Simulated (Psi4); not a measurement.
**CH6AlFSi (SMILES C[SiH2][AlH][F]): MP3/6-31G(d) (spherical functions)**

Aim: the vertical ionisation energy of CH6AlFSi at MP3/6-31G* (spherical functions), from 2 runs. 

Program for the calculation: Psi4 1.11.

## Step 1: The structure to begin with

CH6AlFSi has 10 atoms, charge 0, and is taken as a singlet. As SMILES, `C[SiH2][AlH][F]`. The coordinates come from a PBE0-D4/def2-TZVP relaxation. This is one conformer, not always the lowest.

Bond lengths: C1–Si2 1.882 Å, Si2–Al3 2.453 Å, Al3–F4 1.655 Å, C1–H5 1.092 Å, C1–H6 1.092 Å, C1–H7 1.092 Å, Si2–H8 1.493 Å, Si2–H9 1.493 Å, Al3–H10 1.586 Å. Some angles: C1–Si2–Al3 113.1°, Si2–Al3–F4 117.3°, C1–Si2–H8 109.7°, C1–Si2–H9 109.6°, Al3–Si2–H8 109.0°, Al3–Si2–H9 108.9°, Si2–C1–H5 110.6°, Si2–C1–H6 111.0°, Si2–C1–H7 111.0°, Si2–Al3–H10 127.4°.

## Step 2: The energy at MP3/6-31G(d) (spherical functions)

File input.in:

```
memory 1600 MB

molecule system {
  0 1
  C      0.39551968     2.87635213    -1.03878245
  Si    -0.92086354     0.35092214     1.09245067
  Al     0.60565722    -3.89642630     0.03495993
  F     -0.51268270    -6.28220553     1.71983975
  H     -0.32314317     4.73357497    -0.49662003
  H     -0.13209186     2.53374479    -3.00447557
  H      2.45626602     2.93115419    -0.93598135
  H     -3.73920108     0.37416577     0.96300443
  H     -0.24415262     0.92672169     3.77094848
  H      2.57210623    -4.64475784    -2.09948572
  units au
  symmetry c1
  no_reorient
  no_com
}

set {
  puream          true
  e_convergence   1e-09
  d_convergence   1e-08
  scf_type        pk
  num_frozen_docc 12
  mp_type         conv
}

e_tot, wfn = energy('mp3/6-31G*', return_wfn=True)
print_variables()
```

Command:

```bash
$ psi4 -i input.in -o input.out -n 1
```

input.out:

```text
[...]
  Running in c1 symmetry.
[...]
  Nuclear repulsion =  191.941246143380710
[...]
  Multiplicity = 1
[...]
  Nalpha       = 24
  Nbeta        = 24
[...]
    Number of basis functions: 76
[...]
   @RHF iter   1:  -671.58527753302803   -1.18419e+00   5.83854e-03 DIIS/ADIIS
[...]
   @RHF iter  11:  -671.68753142611854   -2.84217e-12   4.01046e-09 DIIS
[...]
    Orbital Energies [Eh]
    ---------------------
    Doubly Occupied:
       1A    -68.747564     2A    -58.480369     3A    -26.240940
       4A    -11.212215     5A     -6.112059     6A     -4.905778
       7A     -4.217612     8A     -4.217245     9A     -4.216783
      10A     -3.221056    11A     -3.218865    12A     -3.216977
      13A     -1.521868    14A     -0.951349    15A     -0.693059
      16A     -0.656995    17A     -0.608807    18A     -0.604906
      19A     -0.568139    20A     -0.566650    21A     -0.495584
      22A     -0.467998    23A     -0.457329    24A     -0.370314
[...]
  @RHF Final Energy:  -671.68753142611854
   => Energetics <=
    Nuclear Repulsion Energy =            191.9412461433807096
    One-Electron Energy =               -1315.3166310182782581
    Two-Electron Energy =                 451.6878534487789238
    Total Energy =                       -671.6875314261185395
[...]
 Multipole Moments:
 ------------------------------------------------------------------------------------
     Multipole            Electronic (a.u.)      Nuclear  (a.u.)        Total (a.u.)
 ------------------------------------------------------------------------------------
 L = 1.  Multiply by 2.5417464519 to convert [e a0] to [Debye]
 Dipole X            :          6.9463624           -6.6697884            0.2765740
 Dipole Y            :         78.8434408          -78.1677654            0.6756754
 Dipole Z            :        -23.6416010           23.1920418           -0.4495592
 Magnitude           :                                                    0.8573995
[...]
	SCS-MP2 Total Energy (a.u.)        :  -672.12020821668216
	SOS-MP2 Total Energy (a.u.)        :  -672.12010135100934
[...]
	SOS-PI-MP2 Total Energy (a.u.)     :  -672.15337596061624
[...]
	MP2 Total Energy (a.u.)            :  -672.12042194802791
[...]
	SCS-MP3 Total Energy (a.u.)        :  -672.12777018149927
[...]
	MP3 Total Energy (a.u.)            :  -672.15066980729659
[...]
```

It took 4.2 s on 1 thread of Intel Xeon 6975P-C (Granite Rapids), shared host; peak memory 0.41 GiB.

## Step 3: The doublet cation, same level

File input.json:

```json
{
  "schema_name": "qcschema_input",
  "schema_version": 1,
  "molecule": {
    "schema_name": "qcschema_molecule",
    "schema_version": 2,
    "symbols": ["C", "Si", "Al", "F", "H", "H", "H", "H", "H", "H"],
    "geometry": [0.39551968, 2.87635213, -1.03878245, -0.92086354, 0.35092214, 1.09245067, 0.60565722, -3.8964263, 0.03495993, -0.5126827, -6.28220553, 1.71983975, -0.32314317, 4.73357497, -0.49662003, -0.13209186, 2.53374479, -3.00447557, 2.45626602, 2.93115419, -0.93598135, -3.73920108, 0.37416577, 0.96300443, -0.24415262, 0.92672169, 3.77094848, 2.57210623, -4.64475784, -2.09948572],
    "molecular_charge": 1,
    "molecular_multiplicity": 2,
    "fix_symmetry": "c1"
  },
  "driver": "energy",
  "model": {
    "method": "mp3",
    "basis": "6-31G*"
  },
  "keywords": {
    "reference": "uhf",
    "puream": true,
    "e_convergence": 1e-09,
    "d_convergence": 1e-08,
    "scf_type": "pk",
    "num_frozen_docc": 12,
    "maxiter": 100,
    "mp_type": "conv"
  }
}
```

Command:

```bash
$ psi4 --qcschema input.json -n 1 --memory 1600MB
```

stdout:

```text
[...]
  Running in c1 symmetry.
[...]
  Nuclear repulsion =  191.941246143380710
[...]
  Multiplicity = 2
[...]
  Nalpha       = 24
  Nbeta        = 23
[...]
    Number of basis functions: 76
[...]
   @UHF iter   1:  -671.22698522817973   -8.25901e-01   5.96671e-03 ADIIS/DIIS
[...]
   @UHF iter  17:  -671.35350233281588   -8.29914e-12   6.33349e-09 DIIS
[...]
   @S^2 Observed:                7.750795862E-01
[...]
    Orbital Energies [Eh]
    ---------------------
    Alpha Occupied:
       1A    -69.001577     2A    -58.748690     3A    -26.443476
       4A    -11.406156     5A     -6.367777     6A     -5.170697
       7A     -4.479137     8A     -4.470272     9A     -4.469580
      10A     -3.487637    11A     -3.484165    12A     -3.480937
      13A     -1.719375    14A     -1.147654    15A     -0.948521
      16A     -0.857228    17A     -0.807178    18A     -0.798797
      19A     -0.769861    20A     -0.758311    21A     -0.736424
      22A     -0.687451    23A     -0.669522    24A     -0.662002
    Alpha Virtual:
      25A     -0.161248    26A     -0.103906    27A     -0.079203
[...]
  @UHF Final Energy:  -671.35350233281588
   => Energetics <=
    Nuclear Repulsion Energy =            191.9412461433807096
    One-Electron Energy =               -1304.3607679943484072
    Two-Electron Energy =                 441.0660195181518475
    Total Energy =                       -671.3535023328157649
  UHF NO Occupations:
  HONO-2 :   22  A 1.9987553
  HONO-1 :   23  A 1.9890197
[...]
 Multipole Moments:
 ------------------------------------------------------------------------------------
     Multipole            Electronic (a.u.)      Nuclear  (a.u.)        Total (a.u.)
 ------------------------------------------------------------------------------------
 L = 1.  Multiply by 2.5417464519 to convert [e a0] to [Debye]
 Dipole X            :         -0.1174012            0.5408093            0.4234081
 Dipole Y            :        -10.9186877           12.2152278            1.2965401
 Dipole Z            :          2.1357214           -2.8410286           -0.7053072
 Magnitude           :                                                    1.5354963
[...]
	SCS-MP2 Total Energy (a.u.)        :  -671.77585779765695
	SOS-MP2 Total Energy (a.u.)        :  -671.77536156131657
[...]
	SOS-PI-MP2 Total Energy (a.u.)     :  -671.80781227120133
[...]
	MP2 Total Energy (a.u.)            :  -671.77685027033760
[...]
	SCS-MP3 Total Energy (a.u.)        :  -671.78280487687368
[...]
	MP3 Total Energy (a.u.)            :  -671.80463858720452
[...]
```

The result, in JSON:

```text
{
 "driver": "energy",
 "model": {
  "method": "mp3",
  "basis": "6-31G*"
 },
 "success": true,
 "return_result": -671.8046385872045,
 "properties": {
  "calcinfo_nbasis": 76,
  "calcinfo_nmo": 76,
  "calcinfo_nalpha": 24,
  "calcinfo_nbeta": 23,
  "calcinfo_natom": 10,
  "nuclear_repulsion_energy": 191.9412461433807,
  "return_energy": -671.8046385872045,
  "scf_one_electron_energy": -1304.3607679943484,
  "scf_two_electron_energy": 441.06601951815185,
  "scf_dipole_moment": [0.42340810602568374, 1.2965401132108685, -0.7053072325384204],
  "scf_total_energy": -671.3535023328159,
  "scf_iterations": 17,
  "mp2_same_spin_correlation_energy": -0.09884083867502738,
  "mp2_opposite_spin_correlation_energy": -0.3245070988467123,
  "mp2_singles_energy": 0.0,
  "mp2_doubles_energy": -0.4233479375217397,
  "mp2_correlation_energy": -0.4233479375217257,
  "mp2_total_energy": -671.7768502703376
 }
}
```

It took 6.3 s on 1 thread of Intel Xeon 6975P-C (Granite Rapids), shared host; peak memory 0.41 GiB.

## Step 4: What came out

At MP3/6-31G* (spherical functions), 12 core orbitals frozen:

| quantity | value |
| --- | --- |
| singlet CH6AlFSi: total energy | -672.15067 Eh |
| singlet CH6AlFSi: HOMO energy (Hartree–Fock orbitals) | -10.08 eV |
| singlet CH6AlFSi: LUMO energy (Hartree–Fock orbitals) | 1.22 eV |
| singlet CH6AlFSi: HOMO–LUMO gap (Hartree–Fock orbitals) | 11.30 eV |
| singlet CH6AlFSi: correlation energy (12 core orbitals frozen) | -463.1 mEh |
| doublet cation: total energy | -671.80464 Eh |
| doublet cation: HOMO energy (Hartree–Fock orbitals) (highest over α and β) | -17.73 eV |
| doublet cation: LUMO energy (Hartree–Fock orbitals) (lowest over α and β) | -8.13 eV |
| doublet cation: correlation energy (12 core orbitals frozen) | -451.1 mEh |
| doublet cation: ⟨S²⟩ of the reference determinant | 0.775 |
| vertical ionisation energy (to the doublet cation) | 9.416 eV |

**Reading.** Removing an electron at fixed nuclei costs 9.42 eV (909 kJ/mol).
